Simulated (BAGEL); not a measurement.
# C2H2Cl2Si (SMILES C#C[SiH](Cl)Cl): HF/STO-3G (density fitting with qzvpp-jkfit)

Aim: the vertical singlet–triplet gap of C2H2Cl2Si at HF/STO-3G (density fitting with qzvpp-jkfit), from 2 runs. 

The calculation is run with BAGEL 1.2.2.

2 further runs of the same task are left out: 2 that didn't finish.

### Step 1. Starting point

C2H2Cl2Si has 7 atoms, charge 0, and is taken as a singlet. As SMILES, `C#C[SiH](Cl)Cl`. The coordinates come from a PBE0-D4/def2-TZVP relaxation.

Bond lengths: C1–C2 1.205 Å, C2–Si3 1.807 Å, Si3–Cl4 2.037 Å, Si3–Cl5 2.037 Å, C1–H6 1.066 Å, Si3–H7 1.472 Å. Angles: C1–C2–Si3 179.1°, C2–Si3–Cl4 109.2°, C2–Si3–Cl5 109.2°, Cl4–Si3–Cl5 109.6°, C2–C1–H6 179.8°, C2–Si3–H7 111.4°, Cl4–Si3–H7 108.7°, Cl5–Si3–H7 108.7°.

### Step 2. A single-point energy at HF/STO-3G (density fitting with qzvpp-jkfit)

input.json reads:

```json
{ "bagel": [

{
  "title": "molecule",
  "basis": "sto-3g",
  "df_basis": "qzvpp-jkfit",
  "angstrom": true,
  "geometry": [
    { "atom": "C", "xyz": [    0.222100,   -0.669300,    1.881600 ] },
    { "atom": "C", "xyz": [    0.127700,   -0.285200,    0.743200 ] },
    { "atom": "Si", "xyz": [    0.012700,    0.282700,   -0.968900 ] },
    { "atom": "Cl", "xyz": [   -1.510600,   -0.698400,   -1.899200 ] },
    { "atom": "Cl", "xyz": [   -0.353700,    2.286200,   -0.986900 ] },
    { "atom": "H", "xyz": [    0.302500,   -1.008200,    2.889500 ] },
    { "atom": "H", "xyz": [    1.260700,    0.024000,   -1.705100 ] }
  ]
},
{
  "title": "hf"
},
{
  "title": "print",
  "file": "orbitals.molden",
  "orbitals": true
}

]}
```

On the command line:

```sh
$ BAGEL_NUM_THREADS=1 BAGEL input.json > input.out
```

What it wrote:

```text
* using 1 threads per process

  ===============================================================
  ===============================================================

  *** Geometry ***

  { "atom" : "C", "xyz" : [      0.419708,     -1.264794,      3.555709 ] },
  { "atom" : "C", "xyz" : [      0.241318,     -0.538950,      1.404444 ] },
  { "atom" : "Si", "xyz" : [      0.024000,      0.534226,     -1.830956 ] },
  { "atom" : "Cl", "xyz" : [     -2.854620,     -1.319785,     -3.588968 ] },
  { "atom" : "Cl", "xyz" : [     -0.668396,      4.320292,     -1.864971 ] },
  { "atom" : "H", "xyz" : [      0.571642,     -1.905222,      5.460364 ] },
  { "atom" : "H", "xyz" : [      2.382378,      0.045353,     -3.222172 ] },

  Number of auxiliary basis functions:      570

  Since a DF basis is specified, we compute 2- and 3-index integrals:
    o Being stored without compression. Storage requirement is 0.007 GB

  Number of basis functions:       39
  Number of electrons      :       62

    * METHOD: MOLECULE                             0.26

  *** RHF ***

  === Nuclear Repulsion ===
   308.2632015672

      * DIIS with orbital gradients will be used.

  === RHF iteration (sto-3g) ===
      0      -1270.68464952          0.01006332           0.06
      1      -1270.76641574          0.00327337           0.05
      2      -1270.77034033          0.00175718           0.05
      3      -1270.77146605          0.00031102           0.05
      4      -1270.77154283          0.00002203           0.05
      5      -1270.77154353          0.00000634           0.05
      6      -1270.77154358          0.00000270           0.05
      7      -1270.77154359          0.00000132           0.05
      8      -1270.77154360          0.00000034           0.05
      9      -1270.77154360          0.00000018           0.05
     10      -1270.77154360          0.00000006           0.05
     11      -1270.77154360          0.00000001           0.05
    * SCF iteration converged.

    * Permanent dipole moment:
           (   -0.924588,     0.538303,    -0.588964) a.u.

    * METHOD: HF                                   0.77

    * METHOD: PRINT                                0.00

  ===============================================================
```

It took 1.2 s on 1 thread of Arm Neoverse V2, shared host.

### Step 3. The triplet at the same level

hf.json reads:

```json
{ "bagel": [

{
  "title": "molecule",
  "basis": "sto-3g",
  "df_basis": "qzvpp-jkfit",
  "angstrom": true,
  "geometry": [
    { "atom": "C", "xyz": [       0.222100,      -0.669300,       1.881600 ] },
    { "atom": "C", "xyz": [       0.127700,      -0.285200,       0.743200 ] },
    { "atom": "Si", "xyz": [       0.012700,       0.282700,      -0.968900 ] },
    { "atom": "Cl", "xyz": [      -1.510600,      -0.698400,      -1.899200 ] },
    { "atom": "Cl", "xyz": [      -0.353700,       2.286200,      -0.986900 ] },
    { "atom": "H", "xyz": [       0.302500,      -1.008200,       2.889500 ] },
    { "atom": "H", "xyz": [       1.260700,       0.024000,      -1.705100 ] }
  ]
},

{
  "title": "uhf",
  "nopen": 2
},

{
  "title": "print",
  "file": "orbitals.molden",
  "orbitals": true
}

]}
```

On the command line:

```sh
$ BAGEL_NUM_THREADS=1 BAGEL hf.json > hf.out
```

What it wrote:

```text
* using 1 threads per process

  ===============================================================
  ===============================================================

  *** Geometry ***

  { "atom" : "C", "xyz" : [      0.419708,     -1.264794,      3.555709 ] },
  { "atom" : "C", "xyz" : [      0.241318,     -0.538950,      1.404444 ] },
  { "atom" : "Si", "xyz" : [      0.024000,      0.534226,     -1.830956 ] },
  { "atom" : "Cl", "xyz" : [     -2.854620,     -1.319785,     -3.588968 ] },
  { "atom" : "Cl", "xyz" : [     -0.668396,      4.320292,     -1.864971 ] },
  { "atom" : "H", "xyz" : [      0.571642,     -1.905222,      5.460364 ] },
  { "atom" : "H", "xyz" : [      2.382378,      0.045353,     -3.222172 ] },

  Number of auxiliary basis functions:      570

  Since a DF basis is specified, we compute 2- and 3-index integrals:
    o Being stored without compression. Storage requirement is 0.007 GB

  Number of basis functions:       39
  Number of electrons      :       62

    * METHOD: MOLECULE                             0.25

  *** Open-shell HF ***

  === Nuclear Repulsion ===
   308.2632015672

      * DIIS with orbital gradients will be used.

  === UHF iteration (sto-3g) ===
      0      -1270.42915756          0.01695824           0.11
      1      -1270.53977117          0.00486037           0.10
      2      -1270.55771450          0.00237924           0.10
      3      -1270.56420260          0.00113768           0.10
      4      -1270.56609333          0.00058916           0.10
      5      -1270.56668790          0.00031416           0.10
      6      -1270.56684672          0.00014747           0.10
      7      -1270.56686404          0.00005436           0.10
      8      -1270.56686876          0.00001047           0.10
      9      -1270.56687034          0.00000544           0.10
[... 23 lines of this table left out ...]
     33      -1270.56687817          0.00000005           0.10
     34      -1270.56687817          0.00000003           0.10
     35      -1270.56687817          0.00000001           0.10
     36      -1270.56687817          0.00000001           0.10
    * SCF iteration converged.

    * S^2 (UHF) is 2.0210

    * Permanent dipole moment:
           (   -0.947447,     0.589104,    -0.726247) a.u.

    * METHOD: UHF                                  3.99

    * METHOD: PRINT                                0.00

  ===============================================================
```

Wall time 4.5 s (1 thread of Arm Neoverse V2, shared host).

### Step 4. Summary of results

Level: HF/STO-3G (density fitting with qzvpp-jkfit).

| quantity | value |
| --- | --- |
| singlet: total energy | -1270.77154 Eh |
| singlet: dipole moment | 3.10 D |
| singlet: HOMO energy | -10.03 eV |
| singlet: LUMO energy | 7.35 eV |
| singlet: HOMO–LUMO gap | 17.37 eV |
| triplet: total energy | -1270.56688 Eh |
| triplet: dipole moment | 3.38 D |
| triplet: ⟨S²⟩ | 2.021 |
| vertical energy of the triplet above the singlet | 5.569 eV |

**Reading.** At this shape the triplet lies 5.57 eV (128 kcal/mol) above the singlet. In a minimal basis such a difference can be off by several eV, whatever the method.
